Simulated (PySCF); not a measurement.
# NiF₅ (-2): ligand-field states, spin distribution

What do calculations give for the ligand-field states, spin distribution of NiF₅ (-2)?

Computed with PySCF 2.14.0 and routines of our own; the level stands in each step. Atoms count from 0.

### Step 1. The starting structure

6 atoms, charge -2, states of the metal's open shell are computed; geometry from: model start, shaken.

### Step 2. Geometry optimisation at PBE0-D3(BJ)/def2-TZVP

Job settings and geometry (Å):

```
{"job": {"xc": "PBE0", "basis": "def2-TZVP", "d3": "d3bj", "grid": 1, "maxiter": 45, "solvent": "water", "kind": "geom"}, "charge": -2, "metal": "Ni", "open_shell": "d7"}
Ni     0.000020     0.004480    -0.004110
F     -0.013360    -0.006820     1.825130
F      0.000900     0.020100    -1.847380
F      1.830690     0.007350     0.005350
F     -0.918420     1.579530    -0.000440
F     -0.909570    -1.613650    -0.006860
```

Launch:

```sh
$ OMP_NUM_THREADS=1 python lf_run.py task.json out
```

This one command runs all jobs of the session in turn.

Standard output:

```text
step   0  E = -2007.44943567  max force = 0.022245
step   1  E = -2007.45311768  max force = 0.009925
step   2  E = -2007.45362638  max force = 0.003141
step   3  E = -2007.45376779  max force = 0.000803
step   4  E = -2007.45377980  max force = 0.000316
optimisation converged
```

It took 2.5 min on 1 thread of Arm Neoverse V2, shared host; peak memory 1.3 GiB.

Relaxation path:

| step | energy from step 0 (eV) | largest force component (eV/Å) |
| --- | --- | --- |
| 0 | 0.0000 | 1.1439 |
| 1 | -0.1002 | 0.5104 |
| 2 | -0.1140 | 0.1615 |
| 3 | -0.1179 | 0.0413 |
| 4 | -0.1182 | 0.0162 |

Distances of close pairs at the start and the end, largest changes first:

| bond | before (Å) | after (Å) | change (Å) |
| --- | --- | --- | --- |
| Ni0–F2 | 1.843 | 1.947 | +0.104 |
| Ni0–F1 | 1.829 | 1.889 | +0.060 |
| Ni0–F5 | 1.856 | 1.822 | -0.034 |
| Ni0–F3 | 1.831 | 1.823 | -0.008 |
| Ni0–F4 | 1.823 | 1.824 | +0.001 |

Final coordinates:

```xyz
6
charge -2, multiplicity 4
Ni   -0.0039   -0.0019    0.0442
F    -0.0206   -0.0144    1.9334
F     0.0060    0.0094   -1.9029
F     1.8175    0.0051   -0.0209
F    -0.9099    1.5794   -0.0307
F    -0.8989   -1.5865   -0.0514
```

| at the end point | value |
| --- | --- |
| point group (found at 0.08 Å tolerance) | C3v |
| rotational constants (GHz, main isotopes) | 2.673, 2.161, 2.149 |
| ⟨S²⟩ | 3.757 |

### Step 3. Ligand-field states: state-averaged CASSCF in water

Job settings and geometry (Å):

```
{"job": {"kind": "lf", "basis": {"metal": "x2c-TZVPall", "ligand": "x2c-SVPall"}, "nevpt": true, "solvent": "water"}, "charge": -2, "metal": "Ni", "open_shell": "d7"}
Ni     0.000000     0.000000     0.000000
F      0.000000     0.000000     1.889300
F     -0.000000    -0.000000    -1.947086
F      1.821290     0.000009    -0.078566
F     -0.910653     1.577279    -0.078566
F     -0.910637    -1.577288    -0.078566
```

Method: state-averaged CASSCF of the metal d shell, SC-NEVPT2 on the averaged canonical orbitals, state-interaction spin-orbit coupling.

Standard output:

```text
basis functions 118, electrons 75, active (7e, 5o)
stage 1: DIIS on the effective Fock matrix, level shift 0.30
cycle   1  E = -2008.7313895536  dE = -2.009e+03  max|g| = 4.296e+00
cycle   2  E = -2014.4470325719  dE = -5.716e+00  max|g| = 2.279e+00
cycle   3  E = -2015.9853243996  dE = -1.538e+00  max|g| = 1.373e+00
cycle   4  E = -2016.2171191954  dE = -2.318e-01  max|g| = 3.399e-01
cycle   5  E = -2016.4277403271  dE = -2.106e-01  max|g| = 1.867e-01
cycle   6  E = -2016.5342400965  dE = -1.065e-01  max|g| = 1.783e-01
cycle   7  E = -2016.4233817635  dE =  1.109e-01  max|g| = 2.260e-01
cycle   8  E = -2016.1696635830  dE =  2.537e-01  max|g| = 3.966e-01
cycle   9  E = -2015.9263386866  dE =  2.433e-01  max|g| = 6.217e-01
cycle  10  E = -2015.4348289116  dE =  4.915e-01  max|g| = 1.005e+00
cycle  11  E = -2014.7798693362  dE =  6.550e-01  max|g| = 1.414e+00
cycle  12  E = -2014.3589489020  dE =  4.209e-01  max|g| = 1.650e+00
cycle  13  E = -2014.1013072779  dE =  2.576e-01  max|g| = 1.779e+00
cycle  14  E = -2014.0041273898  dE =  9.718e-02  max|g| = 1.821e+00
cycle  15  E = -2013.9614564406  dE =  4.267e-02  max|g| = 1.801e+00
stage 2: quasi-Newton rotations from the point of smallest gradient
cycle  17  E = -2016.5364392554  dE = -2.199e-03  max|g| = 1.976e-01
cycle  18  E = -2016.5546256201  dE = -1.819e-02  max|g| = 1.488e-02
cycle  19  E = -2016.5547185827  dE = -9.296e-05  max|g| = 4.299e-03
cycle  20  E = -2016.5547389414  dE = -2.036e-05  max|g| = 9.503e-04
cycle  21  E = -2016.5547398427  dE = -9.014e-07  max|g| = 3.107e-04
cycle  22  E = -2016.5547399417  dE = -9.899e-08  max|g| = 9.218e-05
cycle  23  E = -2016.5547399535  dE = -1.183e-08  max|g| = 3.670e-05
cycle  24  E = -2016.5547399547  dE = -1.143e-09  max|g| = 8.157e-06
converged average energy = -2016.5547399547

 mult deg   label        CASSCF/cm-1   NEVPT2/cm-1
   4   1   4A2                 0.0           0.0
   4   1   4A1              2713.3        4798.5
   4   1   4A2              2730.9        4888.2
   4   2   4E               4784.3        7599.4
   2   2   2E              15833.2       10696.1
   2   2   2E              21233.1       19388.2
   4   2   4E              13044.3       20491.8
   2   1   2A1             23052.8       22089.7
   2   2   2E              23143.2       23348.3
   2   1   2A2             22920.4       23597.4
   2   1   2A1             22856.1       23666.5
   2   1   2A2             26782.1       24148.4
   2   2   2E              26836.2       24900.2
   4   1   4A2             24332.6       25609.1
   4   2   4E              26259.7       27828.7
   2   1   2A2             29858.5       30801.9
   2   1   2A1             29905.4       30824.6
   2   2   2E              33562.6       33867.0
   2   2   2E              34332.8       37856.3
   2   2   2E              35120.5       38559.4
   2   1   2A2             36539.4       39399.1
   2   1   2A1             37146.6       40358.0
   2   2   2E              38084.1       41538.3
   2   2   2E              36393.8       41832.4
   2   2   2E              39871.2       44788.7
   2   2   2E              50251.5       48080.2
   2   1   2A2             50898.5       49696.1
   2   1   2A1             51475.3       49932.7
   2   1   2A2             51491.1       50971.0
   2   2   2E              52465.8       51323.3
   2   2   2E              77402.7       72721.8
   2   1   2A1             78016.0       73039.1
   2   2   2E              79136.8       74357.9

spin-orbit levels / cm-1
      0.00  x2  4A2 0.98
     84.32  x2  4A2 0.99
   3974.74  x2  4A1 0.52 4A2 0.48
   4633.59  x2  4A1 0.56 4A2 0.44
   5266.57  x2  4A2 0.55 4A1 0.44
   5878.31  x2  4A2 0.51 4A1 0.47
   7221.30  x2  4E 0.93 2E 0.06
   7608.56  x2  4E 0.97
   7877.59  x2  4E 0.99
   8143.15  x2  4E 0.99
  10477.29  x2  2E 0.93 4E 0.06
  11568.24  x2  2E 0.97
  19411.82  x2  2E 0.81 4E 0.13 2A2 0.03
  19525.54  x2  2E 0.99
  19865.59  x2  4E 0.82 2E 0.16
  20398.77  x2  4E 0.98
  20878.07  x2  4E 0.99
  21256.99  x2  4E 0.98
  22090.90  x2  2A1 0.89 2A2 0.08
  23019.91  x2  2E 0.98
  23560.83  x2  2A2 0.45 2A1 0.37 2A2 0.06
  23786.74  x2  2A2 0.37 2E 0.37 2E 0.10
  24151.75  x2  2E 0.54 2E 0.27 2A2 0.11
  24369.32  x2  2A1 0.48 2A2 0.46
  24586.37  x2  2E 0.62 4A2 0.36
  25048.81  x2  2E 0.40 2A2 0.28 4A2 0.19
  25922.10  x2  4A2 0.74 2E 0.18 4E 0.05
  26341.30  x2  4A2 0.59 2E 0.32 4E 0.09
  27640.05  x2  4E 1.00
  27944.59  x2  4E 0.89 2E 0.05 4A2 0.04
```

It took 6.4 s on 1 thread of Arm Neoverse V2, shared host; peak memory 0.45 GiB.

In short:

| quantity | value |
| --- | --- |
| spin-orbit constant ζ | 682 cm⁻¹ |

Powder susceptibility:

| T (K) | χT (cm³ K/mol) | μ(eff) |
| --- | --- | --- |
| 2 | 1.468 | 3.43 |
| 5 | 1.518 | 3.48 |
| 10 | 1.600 | 3.58 |
| 20 | 1.762 | 3.75 |
| 30 | 1.906 | 3.90 |
| 50 | 2.102 | 4.10 |
| 75 | 2.219 | 4.21 |
| 100 | 2.272 | 4.26 |
| 150 | 2.316 | 4.30 |
| 200 | 2.336 | 4.32 |
| 250 | 2.349 | 4.33 |
| 300 | 2.361 | 4.34 |

Orbitals, density, ELF and potential are computed afterwards from the orbital file.

The spin density lies nearest to Ni0 91 %.

### Step 4. Spin distribution: unrestricted DFT, spin states

Job settings and geometry (Å):

```
{"job": {"kind": "spin", "xc": "BP86"}, "charge": -2, "metal": "Ni", "open_shell": "d7"}
Ni     0.000000     0.000000     0.000000
F      0.000000     0.000000     1.889300
F     -0.000000    -0.000000    -1.947086
F      1.821290     0.000009    -0.078566
F     -0.910653     1.577279    -0.078566
F     -0.910637    -1.577288    -0.078566
```

Method: unrestricted DFT energies of the spin multiplicities at one geometry, beside CASSCF and NEVPT2 of the metal shell.

Standard output:

```text
multiplicity 4
final grid: 71064 points
cycle   1  E = -2018.1763577510  dE =  2.215e+00  |g| = 2.705e+00  |ddm| = 1.582e+00
cycle   2  E = -1991.3804624637  dE =  2.680e+01  |g| = 7.254e+00  |ddm| = 9.674e+00
cycle   3  E = -2018.2271423598  dE = -2.685e+01  |g| = 2.864e+00  |ddm| = 9.618e+00
cycle   4  E = -2020.4846320751  dE = -2.257e+00  |g| = 3.833e-01  |ddm| = 1.301e+00
cycle   5  E = -2020.4338215666  dE =  5.081e-02  |g| = 6.005e-01  |ddm| = 6.241e-01
cycle   6  E = -2020.5069710221  dE = -7.315e-02  |g| = 3.650e-01  |ddm| = 4.277e-01
cycle   7  E = -2020.5217003141  dE = -1.473e-02  |g| = 2.844e-01  |ddm| = 7.350e-02
cycle   8  E = -2020.5257447976  dE = -4.044e-03  |g| = 2.571e-01  |ddm| = 2.378e-02
cycle   9  E = -2020.5415835831  dE = -1.584e-02  |g| = 6.436e-02  |ddm| = 1.343e-01
cycle  10  E = -2020.5423879918  dE = -8.044e-04  |g| = 3.778e-02  |ddm| = 5.693e-02
cycle  11  E = -2020.5428814225  dE = -4.934e-04  |g| = 1.142e-02  |ddm| = 2.693e-02
cycle  12  E = -2020.5429135936  dE = -3.217e-05  |g| = 1.968e-03  |ddm| = 4.174e-03
cycle  13  E = -2020.5429145707  dE = -9.771e-07  |g| = 6.634e-04  |ddm| = 1.337e-03
converged SCF energy = -2020.5429145707
multiplicity 2
final grid: 71064 points
cycle   1  E = -2019.2979470270  dE =  1.054e+00  |g| = 2.197e+00  |ddm| = 1.315e+00
cycle   2  E = -1993.8715286651  dE =  2.543e+01  |g| = 6.653e+00  |ddm| = 9.909e+00
cycle   3  E = -2017.9482945236  dE = -2.408e+01  |g| = 2.959e+00  |ddm| = 9.926e+00
cycle   4  E = -2019.3129978159  dE = -1.365e+00  |g| = 2.219e+00  |ddm| = 1.399e+00
cycle   5  E = -2017.3091569533  dE =  2.004e+00  |g| = 3.048e+00  |ddm| = 1.752e+00
cycle   6  E = -2019.0335793295  dE = -1.724e+00  |g| = 2.310e+00  |ddm| = 1.482e+00
cycle   7  E = -2016.4966078214  dE =  2.537e+00  |g| = 3.039e+00  |ddm| = 1.770e+00
cycle   8  E = -2017.7797099739  dE = -1.283e+00  |g| = 2.737e+00  |ddm| = 1.043e+00
cycle   9  E = -2018.0345135579  dE = -2.548e-01  |g| = 2.634e+00  |ddm| = 1.212e-01
cycle  10  E = -2017.7650475553  dE =  2.695e-01  |g| = 2.741e+00  |ddm| = 1.515e-01
cycle  11  E = -1995.8447635563  dE =  2.192e+01  |g| = 6.301e+00  |ddm| = 9.729e+00
cycle  12  E = -2017.6241118137  dE = -2.178e+01  |g| = 2.964e+00  |ddm| = 9.738e+00
cycle  13  E = -2016.1085477613  dE =  1.516e+00  |g| = 3.607e+00  |ddm| = 2.051e+00
cycle  14  E = -2019.7141679951  dE = -3.606e+00  |g| = 1.626e+00  |ddm| = 1.922e+00
cycle  15  E = -2015.8529947929  dE =  3.861e+00  |g| = 3.302e+00  |ddm| = 2.008e+00
cycle  16  E = -2019.2517557832  dE = -3.399e+00  |g| = 1.996e+00  |ddm| = 1.874e+00
cycle  17  E = -2019.9760957102  dE = -7.243e-01  |g| = 1.361e+00  |ddm| = 1.421e+00
cycle  18  E = -2020.2796344711  dE = -3.035e-01  |g| = 9.408e-01  |ddm| = 1.154e+00
cycle  19  E = -2019.7415336696  dE =  5.381e-01  |g| = 1.614e+00  |ddm| = 1.125e+00
cycle  20  E = -2020.0361808119  dE = -2.946e-01  |g| = 1.424e+00  |ddm| = 1.138e+00
cycle  21  E = -2020.4960243894  dE = -4.598e-01  |g| = 3.574e-01  |ddm| = 8.633e-01
cycle  22  E = -2020.5123972187  dE = -1.637e-02  |g| = 1.887e-01  |ddm| = 7.688e-01
cycle  23  E = -2020.5270661708  dE = -1.467e-02  |g| = 1.074e-01  |ddm| = 7.851e-01
cycle  24  E = -2020.5356882102  dE = -8.622e-03  |g| = 3.886e-02  |ddm| = 3.635e-01
cycle  25  E = -2020.5361540924  dE = -4.659e-04  |g| = 1.536e-02  |ddm| = 2.985e-02
cycle  26  E = -2020.5362176276  dE = -6.354e-05  |g| = 1.115e-02  |ddm| = 2.486e-02
cycle  27  E = -2020.5363658922  dE = -1.483e-04  |g| = 6.437e-03  |ddm| = 4.674e-02
cycle  28  E = -2020.5365145894  dE = -1.487e-04  |g| = 8.517e-03  |ddm| = 4.359e-02
cycle  29  E = -2020.5362507264  dE =  2.639e-04  |g| = 5.217e-03  |ddm| = 8.967e-02
cycle  30  E = -2020.5362217390  dE =  2.899e-05  |g| = 4.341e-03  |ddm| = 3.381e-02
cycle  31  E = -2020.5362251049  dE = -3.366e-06  |g| = 1.683e-03  |ddm| = 6.740e-03
cycle  32  E = -2020.5362255505  dE = -4.456e-07  |g| = 8.973e-04  |ddm| = 8.161e-03
converged SCF energy = -2020.5362255505
```

It took 19 s on 1 thread of Arm Neoverse V2, shared host; peak memory 0.51 GiB.

### Step 5. Spin distribution: unrestricted DFT, spin states

Settings changed since step 4:

```diff
@@ -1,2 +1,2 @@
-{"job": {"kind": "spin", "xc": "BP86"}, "charge": -2, "metal": "Ni", "open_shell": "d7"}
+{"job": {"kind": "spin", "xc": "TPSSh"}, "charge": -2, "metal": "Ni", "open_shell": "d7"}
 Ni     0.000000     0.000000     0.000000
```

Level: unrestricted DFT energies of the spin multiplicities at one geometry, beside CASSCF and NEVPT2 of the metal shell.

Standard output:

```text
multiplicity 4
final grid: 71064 points
cycle   1  E = -2019.9356365619  dE =  2.140e-01  |g| = 1.144e+00  |ddm| = 8.866e-01
cycle   2  E = -2009.0172615786  dE =  1.092e+01  |g| = 5.960e+00  |ddm| = 6.380e+00
cycle   3  E = -2020.1594877533  dE = -1.114e+01  |g| = 5.973e-01  |ddm| = 6.314e+00
cycle   4  E = -2020.2376772384  dE = -7.819e-02  |g| = 2.465e-01  |ddm| = 3.446e-01
cycle   5  E = -2020.2486307576  dE = -1.095e-02  |g| = 1.267e-01  |ddm| = 1.293e-01
cycle   6  E = -2020.2528538012  dE = -4.223e-03  |g| = 3.273e-02  |ddm| = 6.455e-02
cycle   7  E = -2020.2533311913  dE = -4.774e-04  |g| = 1.522e-02  |ddm| = 3.454e-02
cycle   8  E = -2020.2536217698  dE = -2.906e-04  |g| = 7.236e-03  |ddm| = 2.957e-02
cycle   9  E = -2020.2537297010  dE = -1.079e-04  |g| = 7.238e-03  |ddm| = 1.307e-02
cycle  10  E = -2020.2540195751  dE = -2.899e-04  |g| = 8.254e-03  |ddm| = 3.674e-02
cycle  11  E = -2020.2548950481  dE = -8.755e-04  |g| = 9.773e-03  |ddm| = 1.608e-01
cycle  12  E = -2020.2548600996  dE =  3.495e-05  |g| = 4.281e-03  |ddm| = 2.172e-02
cycle  13  E = -2020.2549661170  dE = -1.060e-04  |g| = 4.258e-03  |ddm| = 4.689e-02
cycle  14  E = -2020.2549250951  dE =  4.102e-05  |g| = 6.036e-03  |ddm| = 5.576e-02
cycle  15  E = -2020.2549806362  dE = -5.554e-05  |g| = 5.707e-04  |ddm| = 3.862e-02
cycle  16  E = -2020.2549807077  dE = -7.146e-08  |g| = 5.216e-04  |ddm| = 9.915e-04
converged SCF energy = -2020.2549807077
multiplicity 2
final grid: 71064 points
cycle   1  E = -2019.7745406145  dE =  3.324e-01  |g| = 1.381e+00  |ddm| = 9.671e-01
cycle   2  E = -1998.0813290651  dE =  2.169e+01  |g| = 6.254e+00  |ddm| = 9.028e+00
cycle   3  E = -2020.0375271142  dE = -2.196e+01  |g| = 9.205e-01  |ddm| = 9.017e+00
cycle   4  E = -2019.7459227886  dE =  2.916e-01  |g| = 1.225e+00  |ddm| = 8.061e-01
cycle   5  E = -2020.1043300047  dE = -3.584e-01  |g| = 6.197e-01  |ddm| = 8.891e-01
cycle   6  E = -2020.2228868904  dE = -1.186e-01  |g| = 2.500e-01  |ddm| = 4.577e-01
cycle   7  E = -2020.2368634364  dE = -1.398e-02  |g| = 1.032e-01  |ddm| = 1.196e-01
cycle   8  E = -2020.2395428178  dE = -2.679e-03  |g| = 4.565e-02  |ddm| = 5.617e-02
cycle   9  E = -2020.2403588242  dE = -8.160e-04  |g| = 1.188e-02  |ddm| = 5.089e-02
cycle  10  E = -2020.2405214716  dE = -1.626e-04  |g| = 7.691e-03  |ddm| = 1.710e-02
cycle  11  E = -2020.2406268494  dE = -1.054e-04  |g| = 7.901e-03  |ddm| = 1.260e-02
cycle  12  E = -2020.2398762658  dE =  7.506e-04  |g| = 6.296e-03  |ddm| = 1.199e-01
cycle  13  E = -2020.2397581521  dE =  1.181e-04  |g| = 3.623e-03  |ddm| = 6.185e-02
cycle  14  E = -2020.2397673175  dE = -9.165e-06  |g| = 2.389e-03  |ddm| = 5.663e-03
cycle  15  E = -2020.2397670950  dE =  2.224e-07  |g| = 9.279e-04  |ddm| = 8.870e-03
converged SCF energy = -2020.2397670950
```

It took 30 s on 1 thread of Arm Neoverse V2, shared host; peak memory 0.55 GiB.

### Step 6. Spin distribution: unrestricted DFT, spin states

Settings changed since step 5:

```diff
@@ -1,2 +1,2 @@
-{"job": {"kind": "spin", "xc": "TPSSh"}, "charge": -2, "metal": "Ni", "open_shell": "d7"}
+{"job": {"kind": "spin", "xc": "B3LYP"}, "charge": -2, "metal": "Ni", "open_shell": "d7"}
 Ni     0.000000     0.000000     0.000000
```

Level: unrestricted DFT energies of the spin multiplicities at one geometry, beside CASSCF and NEVPT2 of the metal shell.

Standard output:

```text
multiplicity 4
final grid: 71064 points
cycle   1  E = -2020.1832221792  dE =  3.725e-02  |g| = 7.468e-01  |ddm| = 7.287e-01
cycle   2  E = -2019.3932364484  dE =  7.900e-01  |g| = 2.097e+00  |ddm| = 1.073e+00
cycle   3  E = -2020.3038535220  dE = -9.106e-01  |g| = 2.072e-01  |ddm| = 7.145e-01
cycle   4  E = -2020.3153379857  dE = -1.148e-02  |g| = 4.443e-02  |ddm| = 1.246e-01
cycle   5  E = -2020.3159787437  dE = -6.408e-04  |g| = 1.403e-02  |ddm| = 2.577e-02
cycle   6  E = -2020.3161090937  dE = -1.303e-04  |g| = 4.863e-03  |ddm| = 1.539e-02
cycle   7  E = -2020.3161771714  dE = -6.808e-05  |g| = 4.021e-03  |ddm| = 1.056e-02
cycle   8  E = -2020.3162821739  dE = -1.050e-04  |g| = 3.863e-03  |ddm| = 1.662e-02
cycle   9  E = -2020.3166630636  dE = -3.809e-04  |g| = 3.724e-03  |ddm| = 6.397e-02
cycle  10  E = -2020.3171247929  dE = -4.617e-04  |g| = 5.552e-03  |ddm| = 1.023e-01
cycle  11  E = -2020.3171171495  dE =  7.643e-06  |g| = 2.673e-03  |ddm| = 5.152e-03
cycle  12  E = -2020.3172670204  dE = -1.499e-04  |g| = 5.046e-03  |ddm| = 1.214e-01
cycle  13  E = -2020.3172508800  dE =  1.614e-05  |g| = 5.278e-03  |ddm| = 6.768e-02
cycle  14  E = -2020.3171817397  dE =  6.914e-05  |g| = 8.036e-03  |ddm| = 2.599e-02
cycle  15  E = -2020.3172836768  dE = -1.019e-04  |g| = 1.974e-03  |ddm| = 4.596e-02
cycle  16  E = -2020.3172931303  dE = -9.454e-06  |g| = 1.028e-03  |ddm| = 2.546e-02
cycle  17  E = -2020.3172940143  dE = -8.840e-07  |g| = 2.155e-04  |ddm| = 3.768e-03
converged SCF energy = -2020.3172940143
multiplicity 2
final grid: 71064 points
cycle   1  E = -2020.0719027994  dE =  1.072e-01  |g| = 9.808e-01  |ddm| = 8.190e-01
cycle   2  E = -2014.5769996089  dE =  5.495e+00  |g| = 4.387e+00  |ddm| = 6.036e+00
cycle   3  E = -2020.2871202339  dE = -5.710e+00  |g| = 2.062e-01  |ddm| = 6.006e+00
cycle   4  E = -2020.2882895960  dE = -1.169e-03  |g| = 1.947e-01  |ddm| = 2.305e-01
cycle   5  E = -2020.2990124037  dE = -1.072e-02  |g| = 6.731e-02  |ddm| = 1.336e-01
cycle   6  E = -2020.2999727196  dE = -9.603e-04  |g| = 3.701e-02  |ddm| = 3.766e-02
cycle   7  E = -2020.3003530551  dE = -3.803e-04  |g| = 7.758e-03  |ddm| = 1.640e-02
cycle   8  E = -2020.3004099830  dE = -5.693e-05  |g| = 2.999e-03  |ddm| = 1.312e-02
cycle   9  E = -2020.3004320590  dE = -2.208e-05  |g| = 2.603e-03  |ddm| = 6.826e-03
cycle  10  E = -2020.3004632829  dE = -3.122e-05  |g| = 2.396e-03  |ddm| = 9.262e-03
cycle  11  E = -2020.3004453653  dE =  1.792e-05  |g| = 2.305e-03  |ddm| = 5.497e-03
cycle  12  E = -2020.3003909245  dE =  5.444e-05  |g| = 2.374e-03  |ddm| = 2.403e-02
cycle  13  E = -2020.3003646458  dE =  2.628e-05  |g| = 8.793e-04  |ddm| = 2.681e-02
cycle  14  E = -2020.3003639610  dE =  6.848e-07  |g| = 6.729e-04  |ddm| = 7.460e-03
converged SCF energy = -2020.3003639610
```

It took 18 s on 1 thread of Arm Neoverse V2, shared host; peak memory 0.56 GiB.

### Step 7. Spin distribution: unrestricted DFT, spin states

Settings changed since step 6:

```diff
@@ -1,2 +1,2 @@
-{"job": {"kind": "spin", "xc": "B3LYP"}, "charge": -2, "metal": "Ni", "open_shell": "d7"}
+{"job": {"kind": "spin", "xc": "PBE0"}, "charge": -2, "metal": "Ni", "open_shell": "d7"}
 Ni     0.000000     0.000000     0.000000
```

With the program's defaults for keys left out, this is: unrestricted DFT energies of the spin multiplicities at one geometry, beside CASSCF and NEVPT2 of the metal shell.

Standard output:

```text
multiplicity 4
final grid: 71064 points
cycle   1  E = -2019.4799632895  dE = -3.341e-03  |g| = 5.573e-01  |ddm| = 6.068e-01
cycle   2  E = -2019.1276700088  dE =  3.523e-01  |g| = 1.420e+00  |ddm| = 7.522e-01
cycle   3  E = -2019.5515936159  dE = -4.239e-01  |g| = 9.235e-02  |ddm| = 4.797e-01
cycle   4  E = -2019.5541584315  dE = -2.565e-03  |g| = 3.009e-02  |ddm| = 6.662e-02
cycle   5  E = -2019.5544630023  dE = -3.046e-04  |g| = 1.153e-02  |ddm| = 1.751e-02
cycle   6  E = -2019.5545727167  dE = -1.097e-04  |g| = 4.174e-03  |ddm| = 1.356e-02
cycle   7  E = -2019.5546496031  dE = -7.689e-05  |g| = 4.102e-03  |ddm| = 1.164e-02
cycle   8  E = -2019.5547285577  dE = -7.895e-05  |g| = 3.913e-03  |ddm| = 1.189e-02
cycle   9  E = -2019.5550321036  dE = -3.035e-04  |g| = 3.747e-03  |ddm| = 4.706e-02
cycle  10  E = -2019.5557532929  dE = -7.212e-04  |g| = 7.342e-03  |ddm| = 1.454e-01
cycle  11  E = -2019.5555081937  dE =  2.451e-04  |g| = 3.153e-03  |ddm| = 6.237e-02
cycle  12  E = -2019.5559183417  dE = -4.101e-04  |g| = 3.057e-03  |ddm| = 1.351e-01
cycle  13  E = -2019.5559104872  dE =  7.855e-06  |g| = 4.149e-03  |ddm| = 3.282e-02
cycle  14  E = -2019.5558981794  dE =  1.231e-05  |g| = 3.911e-03  |ddm| = 5.153e-02
cycle  15  E = -2019.5559255040  dE = -2.732e-05  |g| = 6.153e-04  |ddm| = 2.665e-02
cycle  16  E = -2019.5559262888  dE = -7.848e-07  |g| = 5.084e-05  |ddm| = 5.416e-03
converged SCF energy = -2019.5559262888
multiplicity 2
final grid: 71064 points
cycle   1  E = -2019.3756690134  dE =  5.112e-02  |g| = 8.121e-01  |ddm| = 7.178e-01
cycle   2  E = -2018.3105118628  dE =  1.065e+00  |g| = 2.412e+00  |ddm| = 1.155e+00
cycle   3  E = -2019.5175682683  dE = -1.207e+00  |g| = 2.272e-01  |ddm| = 7.840e-01
cycle   4  E = -2019.5308359958  dE = -1.327e-02  |g| = 5.542e-02  |ddm| = 1.327e-01
cycle   5  E = -2019.5318231011  dE = -9.871e-04  |g| = 1.554e-02  |ddm| = 3.588e-02
cycle   6  E = -2019.5319332219  dE = -1.101e-04  |g| = 6.382e-03  |ddm| = 1.263e-02
cycle   7  E = -2019.5319916765  dE = -5.845e-05  |g| = 3.199e-03  |ddm| = 9.826e-03
cycle   8  E = -2019.5320694633  dE = -7.779e-05  |g| = 3.043e-03  |ddm| = 1.787e-02
cycle   9  E = -2019.5321176843  dE = -4.822e-05  |g| = 2.740e-03  |ddm| = 1.212e-02
cycle  10  E = -2019.5321297458  dE = -1.206e-05  |g| = 2.817e-03  |ddm| = 2.994e-03
cycle  11  E = -2019.5320304994  dE =  9.925e-05  |g| = 1.473e-03  |ddm| = 3.678e-02
cycle  12  E = -2019.5320143543  dE =  1.615e-05  |g| = 1.231e-03  |ddm| = 1.957e-02
cycle  13  E = -2019.5320141875  dE =  1.668e-07  |g| = 5.969e-04  |ddm| = 5.343e-03
converged SCF energy = -2019.5320141875
```

Wall time 17 s (1 thread of Arm Neoverse V2, shared host); peak memory 0.56 GiB.

(Continued in part 2 of 2.)
